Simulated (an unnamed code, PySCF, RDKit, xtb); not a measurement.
# C4H7BrO: which of the isomers drawn lies lowest?

Which of a sample of isomers of C4H7BrO is the most stable in the gas at 298.15 K, and what are its properties? The sample is small against all isomers, and the most stable one of this formula need not be in it.

The funnel: GFN2-xTB relaxations, single points with a density functional, relaxations at PBE-D3(BJ)/def2-SVP, harmonic vibrations (at GFN2-xTB), and a last energy at a higher level. All values are calculated.

## 1. Possible bonding patterns

Isomers were taken from a list of plausible structures; this is a sample, not all of them. That gives 14 candidates.

```tsv
label	SMILES	spin
c033	CO/C=C\CBr	singlet
c111	CC(=O)CCBr	singlet
c147	CO/C=C/CBr	singlet
c236	C/C(=C/Br)CO	singlet
c284	C[C@H](Br)CC=O	singlet
c286	C=C(Br)OCC	singlet
c292	CO[C@@H]1C[C@H]1Br	singlet
c300	Br[C@@H]1CCOC1	singlet
c308	CCCC(=O)Br	singlet
c337	C/C(Br)=C/CO	singlet
c468	CO[C@@H]1C[C@@H]1Br	singlet
c558	OC/C=C\CBr	singlet
c575	CC(C)C(=O)Br	singlet
c703	OC/C=C/CBr	singlet
```

Candidates are built by distance geometry, with a force field where one applies, in up to four conformers (letters a to d).

## 2. Search with GFN2-xTB

All 35 starts are relaxed the same way. One of them, c703b (taken from a list of plausible isomers, embedded by distance geometry and MMFF94), in full:

start.xyz reads:

```xyz
13
c703b
C      1.655892    -0.139314     0.347282
C      0.611148     0.763523    -0.208284
C     -0.494177     1.314372     0.438550
C     -1.465886     2.248329    -0.232237
Br    -3.179733     1.325055    -0.249560
O      1.285232    -0.467160     1.705497
H      0.493601    -1.025939     1.640647
H      2.599920     0.434278     0.390977
H      1.749408    -1.029231    -0.212196
H      0.776601     1.003064    -1.281879
H     -0.613026     1.133397     1.448129
H     -1.245190     2.413737    -1.309730
H     -1.576219     3.149004     0.320143
```

Launch:

```bash
xtb start.xyz --gfn 2 --opt
```

Log, shortened:

```text
* xtb version 6.7.1
[...]
          :  # basis functions                  37          :
[...]
          :  # electrons                        36          :
[...]
          :  Hamiltonian                  GFN2-xTB          :
[...]
          :  net charge                          0          :
          :  unpaired electrons                  0          :
[...]
   *** convergence criteria satisfied after 13 iterations ***
[...]
   *** GEOMETRY OPTIMIZATION CONVERGED AFTER 9 ITERATIONS ***
[...]
   *** convergence criteria satisfied after 3 iterations ***
[...]
         ::                     SUMMARY                     ::
         :::::::::::::::::::::::::::::::::::::::::::::::::::::
         :: total energy             -20.244126080880 Eh    ::
         :: gradient norm              0.000531083481 Eh/a0 ::
         :: HOMO-LUMO gap              4.234271910119 eV    ::
         ::.................................................::
         :: SCC energy               -20.458687562105 Eh    ::
         :: -> isotropic ES            0.029833056685 Eh    ::
         :: -> anisotropic ES          0.001830758881 Eh    ::
         :: -> anisotropic XC          0.003595671724 Eh    ::
         :: -> dispersion             -0.007763918659 Eh    ::
         :: repulsion energy           0.214561481224 Eh    ::
         :: add. restraining           0.000000000000 Eh    ::
         :: total charge              -0.000000000000 e     ::
         :::::::::::::::::::::::::::::::::::::::::::::::::::::
[...]
        18        2.0000           -0.4074933             -11.0885 (HOMO)
        19                         -0.2518867              -6.8542 (LUMO)
[...]
          | TOTAL ENERGY              -20.244126080880 Eh   |
          | GRADIENT NORM               0.000531083481 Eh/α |
          | HOMO-LUMO GAP               4.234271910119 eV   |
           -------------------------------------------------
[...]
```

## 3. Distinct minima at GFN2-xTB

35 of the 35 relaxations converged. 35 distinct structures remain, the lowest 22 here:

```tsv
label	start	SMILES after	spin	energy (kcal/mol)
c575b	drawn	CC(C)C(=O)Br	singlet	0.0
c575a	drawn	CC(C)C(=O)Br	singlet	0.0
c300a	drawn	Br[C@@H]1CCOC1	singlet	0.8
c300b	drawn	Br[C@@H]1CCOC1	singlet	0.8
c308a	drawn	CCCC(=O)Br	singlet	1.0
c308b	drawn	CCCC(=O)Br	singlet	1.1
c308c	drawn	CCCC(=O)Br	singlet	1.3
c111a	drawn	CC(=O)CCBr	singlet	7.5
c111b	drawn	CC(=O)CCBr	singlet	8.2
c111c	drawn	CC(=O)CCBr	singlet	9.6
c284a	drawn	C[C@H](Br)CC=O	singlet	13.9
c284c	drawn	C[C@H](Br)CC=O	singlet	15.1
c284b	drawn	C[C@H](Br)CC=O	singlet	15.1
c284d	drawn	C[C@H](Br)CC=O	singlet	15.2
c286a	drawn	C=C(Br)OCC	singlet	19.1
c286b	drawn	C=C(Br)OCC	singlet	19.6
c147a	drawn	CO/C=C/CBr	singlet	20.1
c147c	drawn	CO/C=C/CBr	singlet	21.6
c236a	drawn	C/C(=C/Br)CO	singlet	21.7
c337a	drawn	C/C(Br)=C/CO	singlet	21.8
c033a	drawn	CO/C=C\CBr	singlet	22.1
c147b	drawn	CO/C=C/CBr	singlet	22.2
```

## 4. Screening with a density functional

A choice of the minima (the low ones first, few conformers of a pattern, up to a cap) and the lowest that fell apart get a single point at r2SCAN-D4/def2-SVP on the tight-binding geometry, and one at HF/STO-3G for comparison. The lowest singlets are also tried as triplets at the same geometry (label ending in t). Within 30 kcal/mol but not screened, among others: c308c, c111c, c284b, c284d, c033a, c147b, c236b, c147d, c292a, c292b and 9 more. The first, c575b:

input.yaml reads:

```yaml
crystal:
  periodic: [false, false, false]
  atoms:
    - {symbol: C, position_ang: [-0.305535, -1.055060, 0.286313]}
    - {symbol: C, position_ang: [-1.006614, 0.303278, 0.333495]}
    - {symbol: C, position_ang: [0.000671, 1.450394, 0.243535]}
    - {symbol: C, position_ang: [-1.832650, 0.425987, 1.574577]}
    - {symbol: Br, position_ang: [-0.764352, 0.319600, 3.232282]}
    - {symbol: O, position_ang: [-2.998259, 0.572259, 1.682256]}
    - {symbol: H, position_ang: [-1.025816, -1.865942, 0.375150]}
    - {symbol: H, position_ang: [0.420336, -1.141337, 1.091467]}
    - {symbol: H, position_ang: [0.216018, -1.158335, -0.661751]}
    - {symbol: H, position_ang: [-1.714852, 0.375583, -0.500802]}
    - {symbol: H, position_ang: [-0.502874, 2.413198, 0.298499]}
    - {symbol: H, position_ang: [0.530086, 1.391203, -0.704005]}
    - {symbol: H, position_ang: [0.727384, 1.387950, 1.050112]}
basis:
  gaussian:
    orbitals: def2-SVP
hamiltonian:
  xc: r2scan
  dispersion: d4
scf:
  lower_state_search: off
```

Launch:

```bash
dft run input.yaml --threads 4 --pin off --max-ram 7830MiB --events-out events.jsonl --progress --plain --runs-dir runs
```

Log, shortened:

```text
Warning: RAYON_NUM_THREADS=4 ignored (pool sized by the plan → 4); use --threads N
Functional definition: r2SCAN
  name "r2SCAN"
[...]
1526 factors; their error is unknown
[...]
mean field -76338.99675117 eV, -2805.4063861750 hartree, gradient 4.0e-6 eV, S^2 0.000000; 0 other end points of the search recorded, 0 dependent functions left out
reference -76338.99676009 eV, -2805.4063865029 hartree; 37, 37 occupied and 100, 100 virtual orbitals, 1526 factors
Total energy: -76339.07680208 eV, -2805.4093279916 hartree
Checks for a lower state left out: stability, starts, cluster_reference, orbital_swaps, neighbouring_geometries, increment
```

Wall time 1.7 s (4 threads of Arm Neoverse V1, shared host); peak memory 0.19 GiB.

Relative energies in kcal/mol, each column from its lowest structure that stays in one piece:

```tsv
label	SMILES	spin	GFN2-xTB	HF/STO-3G	r2SCAN-D4/def2-SVP
c575a	CC(C)C(=O)Br	singlet	0.0	16.6	0.0
c575b	CC(C)C(=O)Br	singlet	0.0	16.4	0.6
c308a	CCCC(=O)Br	singlet	1.0	17.4	0.7
c308b	CCCC(=O)Br	singlet	1.1	16.9	1.3
c111a	CC(=O)CCBr	singlet	7.5	21.7	8.6
c111b	CC(=O)CCBr	singlet	8.2	23.9	9.2
c284a	C[C@H](Br)CC=O	singlet	13.9	28.7	13.6
c284c	C[C@H](Br)CC=O	singlet	15.1	29.1	16.1
c300a	Br[C@@H]1CCOC1	singlet	0.8	0.7	19.3
c300b	Br[C@@H]1CCOC1	singlet	0.8	0.0	19.4
c337a	C/C(Br)=C/CO	singlet	21.8	45.9	29.0
c236a	C/C(=C/Br)CO	singlet	21.7	45.0	29.6
c147a	CO/C=C/CBr	singlet	20.1	44.2	32.3
c286a	C=C(Br)OCC	singlet	19.1	39.2	32.6
c286b	C=C(Br)OCC	singlet	19.6	41.9	33.2
c147c	CO/C=C/CBr	singlet	21.6	45.4	35.4
c575at	CC(C)C(=O)Br	triplet	–	–	102.3
c308at	CCCC(=O)Br	triplet	–	–	104.4
```

Measured from c575a, GFN2-xTB misplaces c300b by 19 kcal/mol against r2SCAN-D4/def2-SVP, so minima dropped on its energies alone could hide the lowest isomer.

## 5. Refinement at PBE-D3(BJ)/def2-SVP

5 candidates are relaxed at PBE-D3(BJ)/def2-SVP (chosen among the lowest in one piece, one conformer a pattern). The first, c575a:

input.yaml reads:

```yaml
crystal:
  periodic: [false, false, false]
  atoms:
    - {symbol: C, position_ang: [0.967353, -0.266820, 0.408558]}
    - {symbol: C, position_ang: [0.286855, 1.100022, 0.403582]}
    - {symbol: C, position_ang: [-0.268053, 1.444248, -0.984308]}
    - {symbol: C, position_ang: [-0.846965, 1.100924, 1.376579]}
    - {symbol: Br, position_ang: [-1.455133, 2.945312, 1.785820]}
    - {symbol: O, position_ang: [-1.412373, 0.203907, 1.889235]}
    - {symbol: H, position_ang: [1.371419, -0.491964, 1.392383]}
    - {symbol: H, position_ang: [0.255689, -1.045089, 0.144215]}
    - {symbol: H, position_ang: [1.780383, -0.275910, -0.312576]}
    - {symbol: H, position_ang: [0.997373, 1.879156, 0.698543]}
    - {symbol: H, position_ang: [-0.994335, 0.697151, -1.297555]}
    - {symbol: H, position_ang: [-0.745668, 2.421137, -0.982336]}
    - {symbol: H, position_ang: [0.546055, 1.459914, -1.704003]}
basis:
  gaussian:
    orbitals: def2-SVP
scf:
  lower_state_search: "off"
hamiltonian:
  xc: pbe
  dispersion: d3bj
relax:
  f_tol: 0.006
```

Launch:

```bash
dft run input.yaml --threads 4 --pin off --max-ram 7830MiB --events-out events.jsonl --progress --plain --runs-dir runs
```

Log:

```text
Warning: RAYON_NUM_THREADS=4 ignored (pool sized by the plan → 4); use --threads N
The last accepted step is kept in runs//last_step.txt (removed where the run ends without a failure and the disk answers)
Functional definition: PBE
  name "PBE"
  parameter kappa = 0.804
  parameter beta = 0.06672455060314922
  exchange = pbe_x(kappa = kappa, mu = beta*pi^2/3)
  correlation = pbe_c(beta = beta)
these checks for a lower state are left out or cut short: stability, starts, cluster_reference, orbital_swaps, neighbouring_geometries, increment
1526 factors; their error is unknown
mean field evaluation 1: about -76310.9764 eV, gradient 7.5e1 eV
mean field evaluation 2: about -76266.9404 eV, gradient 1.5e2 eV
mean field evaluation 4: about -76324.2584 eV, gradient 1.2e1 eV
mean field evaluation 8: about -76324.5466 eV, gradient 1.5e-1 eV
mean field evaluation 16: about -76324.4459 eV, gradient 4.3e-4 eV
mean field -76324.44587732 eV, -2804.8716514239 hartree, gradient 2.5e-6 eV, S^2 0.000000; 0 other end points of the search recorded, 0 dependent functions left out
the calculation of the forces begins
reference -76324.44591120 eV, -2804.8716526689 hartree; 37, 37 occupied and 100, 100 virtual orbitals, 1526 factors
relax step   1: F+E_penalty+E_count = -76324.77031147 eV  Δ(F+E_penalty+E_count) = +0.000e0 eV  max|allowed force component| = 1.395e0 eV/Å  Δτ_max = 0.0000 Å  (21 SCF iters, accepted)
these checks for a lower state are left out or cut short: stability, starts, cluster_reference, orbital_swaps, neighbouring_geometries, increment
1526 factors; their error is unknown
mean field evaluation 32: about -76324.5338 eV, gradient 1.0e-6 eV
mean field -76324.53384764 eV, -2804.8748842735 hartree, gradient 1.0e-6 eV, S^2 0.000000; 0 other end points of the search recorded, 0 dependent functions left out
the calculation of the forces begins
reference -76324.53388177 eV, -2804.8748855279 hartree; 37, 37 occupied and 100, 100 virtual orbitals, 1526 factors
relax step   2: F+E_penalty+E_count = -76324.85448021 eV  Δ(F+E_penalty+E_count) = -8.417e-2 eV  max|allowed force component| = 2.353e-1 eV/Å  Δτ_max = 0.0429 Å  (22 SCF iters, accepted)
these checks for a lower state are left out or cut short: stability, starts, cluster_reference, orbital_swaps, neighbouring_geometries, increment
1526 factors; their error is unknown
mean field -76324.54153608 eV, -2804.8751668185 hartree, gradient 1.0e-6 eV, S^2 0.000000; 0 other end points of the search recorded, 0 dependent functions left out
the calculation of the forces begins
reference -76324.54157029 eV, -2804.8751680757 hartree; 37, 37 occupied and 100, 100 virtual orbitals, 1526 factors
relax step   3: F+E_penalty+E_count = -76324.86096894 eV  Δ(F+E_penalty+E_count) = -6.489e-3 eV  max|allowed force component| = 1.964e-1 eV/Å  Δτ_max = 0.0263 Å  (22 SCF iters, accepted)
[... from here on, the SCF cycles and remarks between the steps are left out ...]
relax step   4: F+E_penalty+E_count = -76324.86148644 eV  Δ(F+E_penalty+E_count) = -5.175e-4 eV  max|allowed force component| = 9.274e-2 eV/Å  Δτ_max = 0.0124 Å  (22 SCF iters, accepted)
relax step   5: F+E_penalty+E_count = -76324.86191547 eV  Δ(F+E_penalty+E_count) = -4.290e-4 eV  max|allowed force component| = 2.158e-2 eV/Å  Δτ_max = 0.0043 Å  (23 SCF iters, accepted)
relax step   6: F+E_penalty+E_count = -76324.86203034 eV  Δ(F+E_penalty+E_count) = -1.149e-4 eV  max|allowed force component| = 7.044e-3 eV/Å  Δτ_max = 0.0072 Å  (23 SCF iters, accepted)
relax step   7: F+E_penalty+E_count = -76324.86231035 eV  Δ(F+E_penalty+E_count) = -2.800e-4 eV  max|allowed force component| = 2.181e-2 eV/Å  Δτ_max = 0.0308 Å  (22 SCF iters, accepted)
relax step   8: F+E_penalty+E_count = -76324.86217166 eV  Δ(F+E_penalty+E_count) = +1.387e-4 eV  max|allowed force component| = 8.394e-2 eV/Å  Δτ_max = 0.0059 Å  (24 SCF iters, rejected (line search))
relax step   9: F+E_penalty+E_count = -76324.86236410 eV  Δ(F+E_penalty+E_count) = -5.375e-5 eV  max|allowed force component| = 3.882e-3 eV/Å  Δτ_max = 0.0029 Å  (15 SCF iters, accepted)
relax step  10: F+E_penalty+E_count = -76324.86251858 eV  Δ(F+E_penalty+E_count) = -1.545e-4 eV  max|allowed force component| = 1.861e-2 eV/Å  Δτ_max = 0.0301 Å  (22 SCF iters, accepted)
relax step  11: F+E_penalty+E_count = -76324.86246666 eV  Δ(F+E_penalty+E_count) = +5.192e-5 eV  max|allowed force component| = 4.745e-2 eV/Å  Δτ_max = 0.0166 Å  (22 SCF iters, rejected (line search))
relax step  12: F+E_penalty+E_count = -76324.86256139 eV  Δ(F+E_penalty+E_count) = -4.281e-5 eV  max|allowed force component| = 1.422e-2 eV/Å  Δτ_max = 0.0079 Å  (23 SCF iters, accepted)
these checks for a lower state are left out or cut short: stability, starts, cluster_reference, orbital_swaps, neighbouring_geometries, increment
1526 factors; their error is unknown
mean field -76324.54297491 eV, -2804.8752196945 hartree, gradient 1.0e-6 eV, S^2 0.000000; 0 other end points of the search recorded, 0 dependent functions left out
the calculation of the forces begins
reference -76324.54300903 eV, -2804.8752209483 hartree; 37, 37 occupied and 100, 100 virtual orbitals, 1526 factors
relax step  13: F+E_penalty+E_count = -76324.86257100 eV  Δ(F+E_penalty+E_count) = -9.606e-6 eV  max|allowed force component| = 2.355e-3 eV/Å  Δτ_max = 0.0034 Å  (24 SCF iters, accepted)
Total energy: -76324.86260511 eV, -2804.8869658879 hartree
Atom 0 at     0.962678    -0.281976     0.406935 Å, force    -0.000409    -0.000148     0.000473 eV/Å
Atom 1 at     0.272358     1.085480     0.391555 Å, force    -0.000464     0.001206    -0.000632 eV/Å
Atom 2 at    -0.266114     1.458592    -1.002510 Å, force     0.000570     0.000102     0.000061 eV/Å
Atom 3 at    -0.850397     1.111849     1.415931 Å, force     0.002355    -0.000958     0.000562 eV/Å
Atom 4 at    -1.511043     2.982951     1.766347 Å, force     0.000248     0.000227    -0.001089 eV/Å
Atom 5 at    -1.343408     0.191346     1.990092 Å, force    -0.001519    -0.001555     0.000277 eV/Å
Atom 6 at     1.352374    -0.530954     1.412912 Å, force    -0.000087     0.000116    -0.000597 eV/Å
Atom 7 at     0.257000    -1.083180     0.110798 Å, force     0.000364     0.000588     0.000422 eV/Å
Atom 8 at     1.810197    -0.284160    -0.306299 Å, force    -0.000854     0.000158     0.000583 eV/Å
Atom 9 at     0.982268     1.880204     0.707930 Å, force     0.000317     0.000053    -0.000097 eV/Å
Atom 10 at    -1.006848     0.710494    -1.350605 Å, force     0.000191     0.000334     0.000105 eV/Å
Atom 11 at    -0.747606     2.454790    -0.997260 Å, force     0.000226    -0.000265    -0.000144 eV/Å
Atom 12 at     0.571141     1.476553    -1.727688 Å, force    -0.000937     0.000142     0.000077 eV/Å
Dipole moment:     0.420493    -0.079855    -0.410778 e Å
Checks for a lower state left out: stability, starts, cluster_reference, orbital_swaps, neighbouring_geometries, increment
```

It took 17 s on 4 threads of Arm Neoverse V1, shared host; peak memory 0.19 GiB.

Energy change by step (eV): 0.0000, -0.0842, -0.0907, -0.0912, -0.0916, -0.0917, -0.0920, -0.0919, -0.0921, -0.0922, -0.0922, -0.0923, -0.0923.

After the run. Bond lengths: C1–C2 1.532 Å, C2–C3 1.540 Å, C2–C4 1.520 Å, C4–Br5 2.015 Å, C4–O6 1.192 Å, C1–H7 1.107 Å, C1–H8 1.108 Å, C1–H9 1.108 Å, C2–H10 1.112 Å, C3–H11 1.109 Å, C3–H12 1.106 Å, C3–H13 1.108 Å. Some angles: C1–C2–C3 112.5°, C1–C2–C4 110.0°, C3–C2–C4 110.3°, C2–C4–Br5 112.1°, C2–C4–O6 128.1°, Br5–C4–O6 119.9°, C1–C2–H10 110.3°, C3–C2–H10 107.9°, C4–C2–H10 105.5°, C2–C1–H7 111.6°.

## 6. After refinement

```tsv
label	spin	r2SCAN-D4/def2-SVP (kcal/mol)	PBE-D3(BJ)/def2-SVP, relaxed (kcal/mol)	time
c575a	singlet	0.0	0.0	17 s
c308a	singlet	0.7	0.5	11 s
c111a	singlet	8.6	9.3	7.5 s
c284a	singlet	13.6	13.9	12 s
c300a	singlet	19.3	19.4	32 s
```

c575a: Bond lengths: C1–C2 1.532 Å, C2–C3 1.540 Å, C2–C4 1.520 Å, C4–Br5 2.015 Å, C4–O6 1.192 Å, C1–H7 1.107 Å, C1–H8 1.108 Å, C1–H9 1.108 Å, C2–H10 1.112 Å, C3–H11 1.109 Å, C3–H12 1.106 Å, C3–H13 1.108 Å. Some angles: C1–C2–C3 112.5°, C1–C2–C4 110.0°, C3–C2–C4 110.3°, C2–C4–Br5 112.1°, C2–C4–O6 128.1°, Br5–C4–O6 119.9°, C1–C2–H10 110.3°, C3–C2–H10 107.9°, C4–C2–H10 105.5°, C2–C1–H7 111.6°.

c308a: Bond lengths: C1–C2 1.530 Å, C2–C3 1.532 Å, C3–C4 1.509 Å, C4–Br5 2.011 Å, C4–O6 1.192 Å, C1–H7 1.108 Å, C1–H8 1.108 Å, C1–H9 1.110 Å, C2–H10 1.110 Å, C2–H11 1.110 Å, C3–H12 1.112 Å, C3–H13 1.111 Å. Some angles: C1–C2–C3 113.9°, C2–C3–C4 113.9°, C3–C4–Br5 111.3°, C3–C4–O6 128.5°, Br5–C4–O6 120.3°, C1–C2–H10 110.0°, C1–C2–H11 110.0°, C3–C2–H10 108.9°, C3–C2–H11 107.5°, C2–C1–H7 111.2°.

c111a: Bond lengths: C1–C2 1.517 Å, C2–C3 1.529 Å, C3–C4 1.518 Å, C4–Br5 1.963 Å, C2–O6 1.221 Å, C1–H7 1.110 Å, C1–H8 1.110 Å, C1–H9 1.105 Å, C3–H10 1.112 Å, C3–H11 1.112 Å, C4–H12 1.105 Å, C4–H13 1.105 Å. Some angles: C1–C2–C3 116.3°, C1–C2–O6 122.4°, C3–C2–O6 121.3°, C2–C3–C4 112.0°, C3–C4–Br5 111.4°, C2–C1–H7 110.4°, C2–C1–H8 110.5°, C2–C1–H9 109.8°, C2–C3–H10 108.8°, C2–C3–H11 108.7°.

c284a: Bond lengths: C1–C2 1.519 Å, C2–C3 1.524 Å, C3–C4 1.515 Å, C2–Br5 1.991 Å, C4–O6 1.215 Å, C1–H7 1.106 Å, C1–H8 1.109 Å, C1–H9 1.109 Å, C2–H10 1.107 Å, C3–H11 1.113 Å, C3–H12 1.114 Å, C4–H13 1.134 Å. Some angles: C1–C2–C3 114.3°, C1–C2–Br5 109.8°, C3–C2–Br5 108.4°, C2–C3–C4 114.5°, C3–C4–O6 125.4°, C1–C2–H10 110.5°, C3–C2–H10 109.6°, Br5–C2–H10 103.7°, C2–C1–H7 111.2°, C2–C1–H8 111.2°.

## 7. Vibrations and thermal terms

The lowest few in one piece go on as finalists (c284a, c300a drop out). In this search the thermal terms come from GFN2-xTB at its own nearest minimum. The first, c575a:

start.xyz reads:

```xyz
13
c575a
C      0.962678    -0.281976     0.406935
C      0.272358     1.085480     0.391555
C     -0.266114     1.458592    -1.002510
C     -0.850397     1.111849     1.415931
Br    -1.511043     2.982951     1.766347
O     -1.343408     0.191346     1.990092
H      1.352374    -0.530954     1.412912
H      0.257000    -1.083180     0.110798
H      1.810197    -0.284160    -0.306299
H      0.982268     1.880204     0.707930
H     -1.006848     0.710494    -1.350605
H     -0.747606     2.454790    -0.997260
H      0.571141     1.476553    -1.727688
```

Launch:

```bash
xtb start.xyz --gfn 2 --ohess tight
```

Log, shortened:

```text
[...]
         ::                     SUMMARY                     ::
         :::::::::::::::::::::::::::::::::::::::::::::::::::::
         :: total energy             -20.284632489576 Eh    ::
         :: gradient norm              0.000133082126 Eh/a0 ::
         :: HOMO-LUMO gap              3.542708534841 eV    ::
         ::.................................................::
         :: SCC energy               -20.498748041876 Eh    ::
         :: -> isotropic ES            0.027182151680 Eh    ::
         :: -> anisotropic ES          0.001081008295 Eh    ::
         :: -> anisotropic XC          0.004930659426 Eh    ::
         :: -> dispersion             -0.008567782585 Eh    ::
         :: repulsion energy           0.214115552300 Eh    ::
         :: add. restraining           0.000000000000 Eh    ::
         :: total charge               0.000000000000 e     ::
         :::::::::::::::::::::::::::::::::::::::::::::::::::::
[...]
          | TOTAL ENERGY              -20.284632489580 Eh   |
          | TOTAL ENTHALPY            -20.174150668980 Eh   |
          | TOTAL FREE ENERGY         -20.215566731601 Eh   |
          | GRADIENT NORM               0.000133443978 Eh/α |
[...]
```

## 8. Thermal terms of the finalists

As xtb prints them, at 298.15 K, with its own treatment of low modes:

```tsv
label	SMILES	spin	lowest mode (cm⁻¹)	zero-point (kcal/mol)	G − E (kcal/mol)
c575a	CC(C)C(=O)Br	singlet	49	64.0	43.3
c308a	CCCC(=O)Br	singlet	41	64.1	43.3
c111a	CC(=O)CCBr	singlet	39i	63.2	42.5
```

c111a keeps an imaginary mode, a small one that points to a nearly free motion; the harmonic terms are rough for it.

[end of part 1 of 2]
